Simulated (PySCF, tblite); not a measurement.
**C₃H₆BrN₃Si: geometry, infrared bands and NMR shifts**

Aim: predict the infrared bands and NMR shifts of C₃H₆BrN₃Si (`Cc1nn([SiH3])nc1Br`).

Computed with tblite 0.8.0 and PySCF 2.14.0, with density-fitted response routines of our own, on a single molecule in the gas phase. Atoms count from 0, in the outputs and in this text.

## (1) Starting geometry

14 atoms, charge 0, multiplicity 1; geometry from: force field or distance geometry start.

Bonds of the start (Å): C0–C1 1.47, C1–N2 1.35, N2–N3 1.36, N3–Si4 1.79, N3–N5 1.35, N5–C6 1.33, C6–Br7 1.87, C6–C1 1.41, C0–H8 1.09, C0–H9 1.10, C0–H10 1.10, Si4–H11 1.49, Si4–H12 1.49, Si4–H13 1.50.

## (2) Geometry optimisation with GFN2-xTB

Job settings and geometry (Å):

```
{"job": {"kind": "relax", "xc": "GFN2-xTB", "basis": "xTB"}, "charge": 0, "multiplicity": 1}
C     -2.298500    -0.922100     0.127800
C     -1.040200    -0.165500     0.031000
N      0.105200    -0.767800    -0.366800
N      0.994500     0.262200    -0.313500
Si     2.711800     0.020300    -0.737500
N      0.520600     1.454000     0.117600
C     -0.759900     1.180400     0.331700
Br    -2.002300     2.439100     0.953200
H     -2.175200    -1.966400    -0.175400
H     -3.067700    -0.470500    -0.517800
H     -2.688700    -0.915700     1.154000
H      3.539800    -0.244100     0.469700
H      3.263600     1.227400    -1.421400
H      2.896100    -1.131800    -1.679700
```

Command:

```bash
> OMP_NUM_THREADS=1 python probes_run.py task.json out
```

This one command runs all jobs of the session in turn.

What it wrote:

```text
step      E/eV     max force
  0    -654.94185    3.513
  1    -655.13573    0.959
  2    -655.17015    0.430
  3    -655.18469    0.325
  4    -655.19435    0.361
  5    -655.21217    0.443
  6    -655.22906    0.467
  7    -655.24265    0.264
  8    -655.24899    0.188
  9    -655.25230    0.123
 10    -655.25414    0.112
 11    -655.25558    0.072
 12    -655.25632    0.052
 13    -655.25662    0.045
 14    -655.25677    0.040
 15    -655.25687    0.023
 16    -655.25696    0.023
 17    -655.25704    0.026
 18    -655.25711    0.026
 19    -655.25717    0.019
 20    -655.25721    0.017
 21    -655.25725    0.019
 22    -655.25730    0.020
 23    -655.25733    0.014
 24    -655.25735    0.011
 25    -655.25737    0.010
 26    -655.25738    0.013
 27    -655.25740    0.010
```

Relaxation path:

| step | energy from step 0 (eV) | largest force (eV/Å) |
| --- | --- | --- |
| 0 | 0.0000 | 3.5134 |
| 1 | -0.1939 | 0.9591 |
| 2 | -0.2283 | 0.4302 |
| 3 | -0.2428 | 0.3250 |
| 4 | -0.2525 | 0.3615 |
| 5 | -0.2703 | 0.4425 |
| 6 | -0.2872 | 0.4672 |
| 7 | -0.3008 | 0.2638 |
| 8 | -0.3071 | 0.1879 |
| 9 | -0.3104 | 0.1226 |
| 10 | -0.3123 | 0.1119 |
| 11 | -0.3137 | 0.0723 |
| 12 | -0.3145 | 0.0519 |
| 13 | -0.3148 | 0.0451 |
| 14 | -0.3149 | 0.0397 |
| 15 | -0.3150 | 0.0228 |
| 16 | -0.3151 | 0.0226 |
| 17 | -0.3152 | 0.0263 |
| 18 | -0.3153 | 0.0265 |
| 19 | -0.3153 | 0.0189 |
| 20 | -0.3154 | 0.0170 |
| 21 | -0.3154 | 0.0188 |
| 22 | -0.3154 | 0.0203 |
| 23 | -0.3155 | 0.0136 |
| 24 | -0.3155 | 0.0108 |
| 25 | -0.3155 | 0.0097 |
| 26 | -0.3155 | 0.0131 |
| 27 | -0.3155 | 0.0102 |

Close pairs (by a distance rule), those that changed most:

| bond | before (Å) | after (Å) | change (Å) |
| --- | --- | --- | --- |
| Si4–H13 | 1.500 | 1.457 | -0.043 |
| C1–N2 | 1.354 | 1.318 | -0.036 |
| Si4–H12 | 1.493 | 1.457 | -0.036 |
| N2–N3 | 1.362 | 1.327 | -0.035 |
| N3–N5 | 1.353 | 1.321 | -0.032 |
| Si4–H11 | 1.488 | 1.462 | -0.025 |
| N3–Si4 | 1.785 | 1.767 | -0.019 |
| C0–H9 | 1.101 | 1.090 | -0.012 |

The next job starts from the end point, and lists it.

## (3) Vibrational analysis with GFN2-xTB

Job settings and geometry (Å):

```
{"job": {"kind": "ir", "xc": "GFN2-xTB", "basis": "xTB"}, "charge": 0, "multiplicity": 1}
C     -2.286523    -0.931150     0.122705
C     -1.001670    -0.204909     0.018940
N      0.137001    -0.726594    -0.390807
N      1.036916     0.246964    -0.345516
Si     2.743598     0.022435    -0.743473
N      0.544176     1.396048     0.080965
C     -0.728854     1.151586     0.317907
Br    -1.918261     2.446476     0.940154
H     -2.147123    -1.964105    -0.181267
H     -3.033953    -0.461489    -0.515975
H     -2.652725    -0.899038     1.148309
H      3.450858    -0.222639     0.512615
H      3.133111     1.281819    -1.365148
H      2.722769    -1.135878    -1.626555
```

What it wrote:

```text
mode    cm-1     km/mol
  1      28.8      0.12
  2      45.4      0.50
  3      87.0      2.06
  4     109.7      0.85
  5     155.8      2.99
  6     209.1      2.87
  7     296.1      1.75
  8     308.5      4.33
  9     383.6      0.77
 10     484.5     62.28
 11     567.1     57.99
 12     585.7     72.90
 13     654.2      1.16
 14     657.8      0.40
 15     722.2    148.35
 16     728.4     71.73
 17     763.1    176.85
 18     783.7    460.82
 19     991.2     16.71
 20    1025.5      1.30
 21    1035.6      4.92
 22    1102.4     60.17
 23    1222.1    136.43
 24    1244.2    142.47
 25    1356.7      8.98
 26    1393.9      6.90
 27    1434.2     50.94
 28    1459.4     11.94
 29    1459.8     11.46
 30    1552.4      8.15
 31    2281.3    236.28
 32    2324.1    130.71
 33    2338.0    266.30
 34    3006.3     10.23
 35    3018.4     14.06
 36    3064.7      9.48
```

The strongest bands and the atoms that carry them (share of the mass-weighted mode):

| cm⁻¹ | km/mol | atoms |
| --- | --- | --- |
| 722 | 148.3 | H13 36 %, H12 34 %, C0 11 % |
| 763 | 176.8 | H11 56 %, H13 21 %, H12 17 % |
| 784 | 460.8 | H12 35 %, H11 32 %, H13 23 % |
| 1222 | 136.4 | N3 62 %, N2 26 % |
| 1244 | 142.5 | N3 61 %, N5 27 % |
| 2281 | 236.3 | H11 97 % |
| 2324 | 130.7 | H12 78 %, H13 20 % |
| 2338 | 266.3 | H13 77 %, H12 19 % |

## (4) NMR shieldings: PBE0/pcSseg-1

Same as in step 3 but for these lines:

```diff
@@ -1,2 +1,2 @@
-{"job": {"kind": "ir", "xc": "GFN2-xTB", "basis": "xTB"}, "charge": 0, "multiplicity": 1}
+{"job": {"kind": "nmr", "xc": "PBE0", "basis": "pcSseg-1"}, "charge": 0, "multiplicity": 1}
 C     -2.286523    -0.931150     0.122705
```

Method: GIAO PBE0/pcSseg-1 NMR shielding, non-relativistic, gas phase.

What it wrote:

```text
coarse grid: 59480 points
cycle   1  E = -3144.7076982443  dE =  1.837e-01  |g| = 7.824e-01  |ddm| = 3.889e+00
cycle   2  E = -3144.6974684153  dE =  1.023e-02  |g| = 5.894e-01  |ddm| = 7.557e-01
cycle   3  E = -3144.7386658489  dE = -4.120e-02  |g| = 2.452e-01  |ddm| = 5.319e-01
cycle   4  E = -3144.7501897157  dE = -1.152e-02  |g| = 7.173e-02  |ddm| = 2.035e-01
cycle   5  E = -3144.7510117724  dE = -8.221e-04  |g| = 2.435e-02  |ddm| = 6.522e-02
cycle   6  E = -3144.7511395761  dE = -1.278e-04  |g| = 4.238e-03  |ddm| = 2.089e-02
cycle   7  E = -3144.7511432149  dE = -3.639e-06  |g| = 1.167e-03  |ddm| = 4.717e-03
final grid: 123832 points
cycle   8  E = -3144.7511621427  dE =  1.548e-07  |g| = 1.502e-03  |ddm| = 2.819e-03
cycle   9  E = -3144.7511615716  dE =  5.711e-07  |g| = 2.230e-03  |ddm| = 2.989e-03
cycle  10  E = -3144.7511626414  dE = -1.070e-06  |g| = 3.146e-04  |ddm| = 1.814e-03
cycle  11  E = -3144.7511626637  dE = -2.230e-08  |g| = 6.395e-05  |ddm| = 3.043e-04
cycle  12  E = -3144.7511626644  dE = -7.913e-10  |g| = 1.449e-05  |ddm| = 5.178e-05
converged SCF energy = -3144.7511626644

GIAO shielding tensors (ppm)
atom      isotropic    diamagn.    paramagn.     s11        s22        s33       span
  0 C      174.229     245.513     -71.284    162.889    171.303    188.494     25.605
  1 C       34.935     256.063    -221.129    -40.267     24.720    120.351    160.618
  2 N     -111.466     326.657    -438.122   -338.085   -146.950    150.637    488.722
  3 N        4.206     330.013    -325.807   -105.465     11.521    106.561    212.026
  4 Si     392.205     881.084    -488.879    358.223    381.181    437.211     78.988
  5 N     -112.614     326.062    -438.675   -341.149   -156.433    159.741    500.890
  6 C       37.910     252.615    -214.706    -40.424     71.643     82.510    122.933
  7 Br    2231.354    3121.408    -890.054   1675.004   2123.931   2895.127   1220.123
  8 H       28.955      28.009       0.947     23.352     27.720     35.795     12.443
  9 H       29.291      27.210       2.081     24.369     28.481     35.024     10.655
 10 H       29.285      27.523       1.762     24.335     28.526     34.993     10.659
 11 H       26.597      29.281      -2.684     23.605     24.577     31.608      8.003
 12 H       26.433      29.177      -2.744     22.508     25.897     30.894      8.385
 13 H       26.411      29.510      -3.099     22.407     25.944     30.881      8.474
```

It took 57 s on 1 thread of AMD EPYC 7R43, shared host; peak memory 0.79 GiB.

The references, computed at this level on geometries of the same kind, shield at (ppm): 1H TMS 31.72, 13C TMS 186.9, 29Si TMS 349.2, 15N NH3 267.7, 79Br HBr 2622. Their shielding less the atom's gives the shift. The references are single molecules in the gas phase, so shifts against H2O, NH3, PH3, H3PO4 or CFCl3 are not on the usual liquid scales and can be off by tens of ppm. Atoms listed in one row are averaged.

| atoms | environment | σ (ppm) | δ (ppm) | δ scaled to CDCl3 |
| --- | --- | --- | --- | --- |
| C1 | substituted aromatic carbon next to a ring nitrogen | 34.9 | 152.0 | 146.4 |
| C6 | aromatic carbon bearing bromine | 37.9 | 149.0 | 128.7 |
| C0 | methyl carbon on an aromatic ring | 174.2 | 12.7 | 10.5 |
| H11, H12, H13 | hydrogen on a silicon bonded to N | 26.48 | 5.24 | – |
| H8, H9, H10 | hydrogen on a methyl carbon on an aromatic ring | 29.18 | 2.54 | 2.50 |
| N5 | pyridine-type nitrogen of an azole | -112.6 | 380.3 | – |
| N2 | pyridine-type nitrogen of an azole | -111.5 | 379.2 | – |
| N3 | pyrrole-type ring nitrogen | 4.2 | 263.5 | – |
| Si4 | silicon bonded to N, 3 H | 392.2 | -43.0 | – |
| Br7 | bromine bonded to C | 2231 | 391 | – |

The scaled column applies a straight-line fit of computed shieldings to shifts measured in CDCl3, with any fitted terms for Cl, Br or S neighbours (root-mean-square error 0.16 ppm for H, 1.9 ppm for C).

Charges from the same density, by scheme (e):

| atoms | Mulliken | IAO | Hirshfeld | ESP fit |
| --- | --- | --- | --- | --- |
| C0 | -0.12 | -0.44 | -0.12 | -0.47 |
| C1 | 0.03 | 0.07 | 0.03 | 0.59 |
| N2 | -0.24 | -0.23 | -0.13 | -0.69 |
| N3 | -0.32 | -0.13 | -0.01 | 0.48 |
| Si4 | 0.68 | 0.78 | 0.39 | 0.48 |
| N5 | -0.21 | -0.23 | -0.14 | -0.46 |
| C6 | 0.08 | -0.04 | 0.00 | -0.06 |
| Br7 | -0.08 | 0.05 | 0.01 | 0.01 |

Mayer bond orders: C0–C1 1.07, C1–N2 1.51, N2–N3 1.19, N3–Si4 0.75, N3–N5 1.19, N5–C6 1.49, C6–Br7 1.04, C6–C1 1.20.

Ring of atoms C1, N2, N3, N5, C6: NICS(0) -11.8, NICS(1) -12.6, NICS(1)zz -30.1 ppm (means of both faces).

Orbitals, density, ELF and potential are computed afterwards from the orbital file.

Frontier orbitals at PBE0/pcSseg-1, with the share of their density that lies nearest to each atom:

| orbital | energy (eV) | lies on |
| --- | --- | --- |
| HOMO | -7.31 | Br7 33 %; N3 20 %; C1, C6 about 16 % each |
| LUMO | -0.47 | N2, N5 about 24 % each; N3 17 %; C6 12 % |

ELF in a plane through or near 9 of the atoms.

Ten even steps from ' ' (0.00) to '@' (1.00):
```
                                                        
                              ..::::..                  
                            ::++####++--..              
                            ==##%%%%****++..            
                    ....    ::####::==--##==..          
                  --##%%**..  ====**##::%%**--          
          ::::    ==@@@@%%**==**%%++==%%%%**::          
        ==##%%--  ..**##%%****##--++::----              
      ..++%%@@**::::--##%%++==++%%++                    
        --**--==  %%**====::::++::++++--==..            
        ..::..--****%%--%%**##--####%%--**==..          
        ..::::::  ::::--**++==##==%%--##--==..          
        ..**@@@@@@==  --@@@@%%--  ==@@@@##::            
        ..##@@@@@@==  ::%%@@##::  ##@@@@@@--            
          --%%@@@@::    ::==::    **@@@@@@::            
              ....                  ::--..              
                                                        
                                                        
                                                        
                                                        
```
The map spans 12.0 Å across and 10.7 Å up, centred on the molecule. Atoms in the plane (x, y in Å): C0 (2.4, -0.7), C1 (1.0, -0.1), N2 (-0.1, -0.8), N3 (-1.1, 0.1), Si4 (-2.8, -0.3), N5 (-0.6, 1.4), C6 (0.7, 1.3), Br7 (1.8, 2.7), H8 (2.3, -1.8).

On the surface of density 0.002 e/bohr³ the electrostatic potential runs from -1.38 V near N5 to 1.68 V near H11.

## (5) What came out

| quantity | value |
| --- | --- |
| strongest single infrared mode (GFN2-xTB) | 784 cm⁻¹, 461 km/mol |
| zero-point energy (GFN2-xTB) | 55.6 kcal/mol |
| 13C shifts against TMS (PBE0/pcSseg-1) | 152.0, 149.0, 12.7 ppm |
| 1H shifts against TMS (PBE0/pcSseg-1, means over atoms taken as alike) | 5.24, 2.54 ppm |
| 15N shifts against NH3 (PBE0/pcSseg-1) | 380.3, 379.2, 263.5 ppm |
| 29Si shifts against TMS (PBE0/pcSseg-1) | -43.0 ppm |
| 79Br shifts against HBr (PBE0/pcSseg-1) | 391 ppm |
| surface potential, least and greatest | -1.38 V and 1.68 V |

What this shows: The optimisation took 27 steps and gained 0.316 eV; among the close pairs (by a distance rule), Si4–H13 changed most, from 1.500 to 1.457 Å. All 36 modes are real, so the xTB geometry is a minimum. The strongest single mode, at 784 cm⁻¹, is spread over several atoms, H12, H11, H13 among them. Unscaled tight-binding wavenumbers are off by several per cent, some by more. Its intensities can rank the bands wrongly. C6 stands next to heavy halogen, whose spin-orbit shielding this run leaves out, so the computed shift lies too far downfield, most of all for carbon beside Br or I. At PBE0/pcSseg-1: Shielding is most anisotropic at Br7 (span 1220 ppm, paramagnetic term -890 ppm). NICS(1)zz of -30 ppm above the planar ring from C1 marks a diatropic (aromatic) ring current. At PBE0/pcSseg-1, counted by nearest atom on the grid, the HOMO lies on Br7 33 %; N3 20 %, the LUMO on N2, N5 about 24 % each; N3 17 %. Spin-orbit coupling is left out, which matters for shieldings and couplings at and beside the heavy atoms.
